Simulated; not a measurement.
# KTa: a trial structure relaxed, part 3 of 3

Aim: relax KTa from this start, PdO type (P4_2/mmc, No. 131), and see where it ends.

DFT PBE, scalar-relativistic, plane waves, PAW. The steps go on from the part before.

## 4. Variant: lower_state_search standard

input.yaml reads:

```yaml
crystal:
  lattice:
    - [2.8167666177, 0.0, 0.0]
    - [0.0, 2.8167666177, 0.0]
    - [0.0, 0.0, 13.2651857006]
  atoms:
    - { symbol: K, position: [0.5, 0.0, 0.0] }
    - { symbol: K, position: [0.0, 0.5, 0.5] }
    - { symbol: Ta, position: [0.0, 0.0, 0.25] }
    - { symbol: Ta, position: [0.0, 0.0, 0.75] }
basis:
  ecutwfc: 420
kpoints:
  mp_grid: { grid: [12, 12, 8] }
hamiltonian:
  xc: pbe
scf:
  occupations: { method: gaussian, width: 0.1 }
  lower_state_search: standard
output:
  forces: true
  eigenvalues: true
  stress: true
```

On the command line:

```console
$ dft run input.yaml --threads 1 --pin off --max-ram 2560MiB --backend cpu --events-out ev --progress --plain --runs-dir out
```

Output (excerpt; [...] marks lines left out):

```text
Warning: RAYON_NUM_THREADS=1 ignored (pool sized by the plan → 1); use --threads N
[...]
Pseudopotentials: kind: paw
Pseudopotential: K, paw, valence charge 9, recommended cutoff 420 eV (normal), K.paw
Pseudopotential: Ta, paw, valence charge 13, recommended cutoff 420 eV (normal), Ta.paw
Functional definition: PBE
[...]
Crystal: 4 atoms, lattice volume = 105.248 Å³
[...]
  atom   1  K      0.00000000     0.00000000     0.00000000
  atom   2  K      0.00000000     0.00000000     0.00000000
  atom   3  Ta     0.00000000     0.00000000    -0.00000000
  atom   4  Ta     0.00000000     0.00000000     0.00000000
[...]
--- Stress (GPa, compression-positive) ---
        0.001204       0.000000       0.000000
        0.000000       0.001204       0.000000
        0.000000       0.000000       0.008378
  P = ⅓ Tr σ = 0.0036 GPa (0.036 kbar)
--- Band table (eV; the first three rows and the last of 140) ---
[... band rows left out ...]
[...]
```

It took 38 s on 1 thread of Arm Neoverse N1, shared host; peak memory 0.54 GiB.

```csv
run,ending,energy change,pressure (GPa),gap (eV),force (eV/Å),cycles,time
step 3,converged,0,0.0,0.00,0.00,-,21 min
variant,converged,0.0 meV/atom,0.0,0.00,0.00,7,38 s
```

The changed input (search for lower states) leaves the energy the same to the digits printed.

## 5. Relaxation repeated

input.yaml reads:

```yaml
crystal:
  lattice:
    - [2.8167666177, 0.0, 0.0]
    - [0.0, 2.8167666177, 0.0]
    - [0.0, 0.0, 13.2651857006]
  atoms:
    - { symbol: K, position: [0.5, 0.0, 0.0] }
    - { symbol: K, position: [0.0, 0.5, 0.5] }
    - { symbol: Ta, position: [0.0, 0.0, 0.25] }
    - { symbol: Ta, position: [0.0, 0.0, 0.75] }
basis:
  ecutwfc: 420
kpoints:
  mp_grid: { grid: [16, 16, 4] }
hamiltonian:
  xc: pbe
scf:
  occupations: { method: gaussian, width: 0.1 }
output:
  forces: true
  stress: true
  eigenvalues: true
relax:
  adjacent_minimum: "off"
  f_tol: 0.01
  max_steps: 80
  cell: { stress_tol: 0.05 }
```

On the command line:

```console
$ dft run input.yaml --threads 1 --pin off --max-ram 2560MiB --backend cpu --events-out ev --progress --plain --runs-dir out
```

Output (excerpt; [...] marks lines left out):

```text
Warning: RAYON_NUM_THREADS=1 ignored (pool sized by the plan → 1); use --threads N
[...]
Pseudopotentials: kind: paw
Pseudopotential: K, paw, valence charge 9, recommended cutoff 420 eV (normal), K.paw
Pseudopotential: Ta, paw, valence charge 13, recommended cutoff 420 eV (normal), Ta.paw
Functional definition: PBE
[...]
Crystal: 4 atoms, lattice volume = 105.248 Å³
[...]
  cell:  # Å, volume = 105.2250 Å³
    - [2.8156604575671778, 7.18124394743784e-36, 0.0]
    - [7.18124394743784e-36, 2.8156604575671778, 0.0]
    - [0.0, 0.0, 13.272676354661952]
  atoms:
    - { symbol: K, position: [0.5, 6.677127418001693e-38, 1.3611263073244169e-36] }
    - { symbol: K, position: [3.872733902440989e-36, 0.5, 0.5] }
    - { symbol: Ta, position: [-2.5373084188406482e-36, 6.677127418001706e-38, 0.25] }
    - { symbol: Ta, position: [-3.071478612280785e-36, 6.677127418001706e-38, 0.75] }
```

It took 3 min on 1 thread of Arm Neoverse N1, shared host; peak memory 0.56 GiB.

Relaxation path:

| step | energy from step 1 (eV/cell) | largest force component (eV/Å) | pressure (GPa) | volume (Å³) |
| --- | --- | --- | --- | --- |
| 1 | 0.0000 | 0.0000 | -0.03 | 105.25 |
| 2 | 0.0000 | 0.0000 | -0.01 | 105.28 |
| 3 | 0.0000 | 0.0000 | -0.01 | 105.22 |
| 4 | 0.0000 | 0.0000 | -0.01 | 105.22 |

Step 1 is the start. Step 4 repeats the geometry before it on a plane-wave basis chosen anew for that cell, so its energy need not be comparable with the rows above. Step 2 was tried and not accepted.

|  | before | after | change |
| --- | --- | --- | --- |
| a (Å) | 2.817 | 2.816 | 0.0 % |
| b (Å) | 2.817 | 2.816 | 0.0 % |
| c (Å) | 13.265 | 13.273 | +0.1 % |
| volume (Å³/atom) | 26.31 | 26.31 | 0.0 % |
| shortest distance (Å) | 2.817 | 2.816 | 0.0 % |
| space group (0.01 Å) | P4_2/mmc | P4_2/mmc | same |

Forces and stress were held to the start's 16 operations: a distortion of lower symmetry was not tested.

## 6. Changing settings: lower_state_search standard

input.yaml reads:

```yaml
crystal:
  lattice:
    - [2.8156604576, 0.0, 0.0]
    - [0.0, 2.8156604576, 0.0]
    - [0.0, 0.0, 13.2726763547]
  atoms:
    - { symbol: K, position: [0.5, 0.0, 0.0] }
    - { symbol: K, position: [0.0, 0.5, 0.5] }
    - { symbol: Ta, position: [0.0, 0.0, 0.25] }
    - { symbol: Ta, position: [0.0, 0.0, 0.75] }
basis:
  ecutwfc: 420
kpoints:
  mp_grid: { grid: [16, 16, 4] }
hamiltonian:
  xc: pbe
scf:
  occupations: { method: gaussian, width: 0.1 }
  lower_state_search: standard
output:
  forces: true
  eigenvalues: true
  stress: true
```

On the command line:

```console
$ dft run input.yaml --threads 1 --pin off --max-ram 2560MiB --backend cpu --events-out ev --progress --plain --runs-dir out
```

Output (excerpt; [...] marks lines left out):

```text
Warning: RAYON_NUM_THREADS=1 ignored (pool sized by the plan → 1); use --threads N
[...]
Pseudopotentials: kind: paw
Pseudopotential: K, paw, valence charge 9, recommended cutoff 420 eV (normal), K.paw
Pseudopotential: Ta, paw, valence charge 13, recommended cutoff 420 eV (normal), Ta.paw
Functional definition: PBE
[...]
Crystal: 4 atoms, lattice volume = 105.225 Å³
[...]
  atom   1  K      0.00000000     0.00000000     0.00000000
  atom   2  K      0.00000000    -0.00000000     0.00000000
  atom   3  Ta     0.00000000     0.00000000     0.00000000
  atom   4  Ta     0.00000000     0.00000000     0.00000000
[...]
--- Stress (GPa, compression-positive) ---
       -0.006392       0.000000       0.000000
        0.000000      -0.006392       0.000000
        0.000000       0.000000      -0.005086
  P = ⅓ Tr σ = -0.0060 GPa (-0.060 kbar)
--- Band table (eV; the first three rows and the last of 135) ---
[... band rows left out ...]
[...]
```

Run time: 39 s. Hardware: 1 thread of Arm Neoverse N1, shared host; peak memory 0.53 GiB.

```csv
run,ending,energy change,pressure (GPa),gap (eV),force (eV/Å),cycles,time
step 5,converged,0,0.0,0.00,0.00,-,3 min
variant,converged,0.0 meV/atom,0.0,0.00,0.00,7,39 s
```

The changed input (search for lower states) leaves the energy the same to the digits printed.

## 7. Results

This closing draws on all 3 parts. Changes of volume or cell count from the first structure of part 1.

Formation energies count from the elements, computed with the same settings in runs not shown here.

| quantity | value |
| --- | --- |
| cell | a = 2.816 Å, b = 2.816 Å, c = 13.273 Å, α = 90.00°, β = 90.00°, γ = 90.00° |
| space group | P4_2/mmc (No. 131) |
| volume | 26.31 Å³/atom |
| gap on the mesh | none (metal) |
| formation energy from the elements | +1.544 eV/atom |

What this shows: The space group stayed P4_2/mmc, and from the first guess the volume went from 30.35 to 26.31 Å³/atom. The formation energy of +1.54 eV/atom is positive, so the elements lie lower than this structure; another structure of the compound can lie lower. Spin-orbit coupling is left out for Ta.
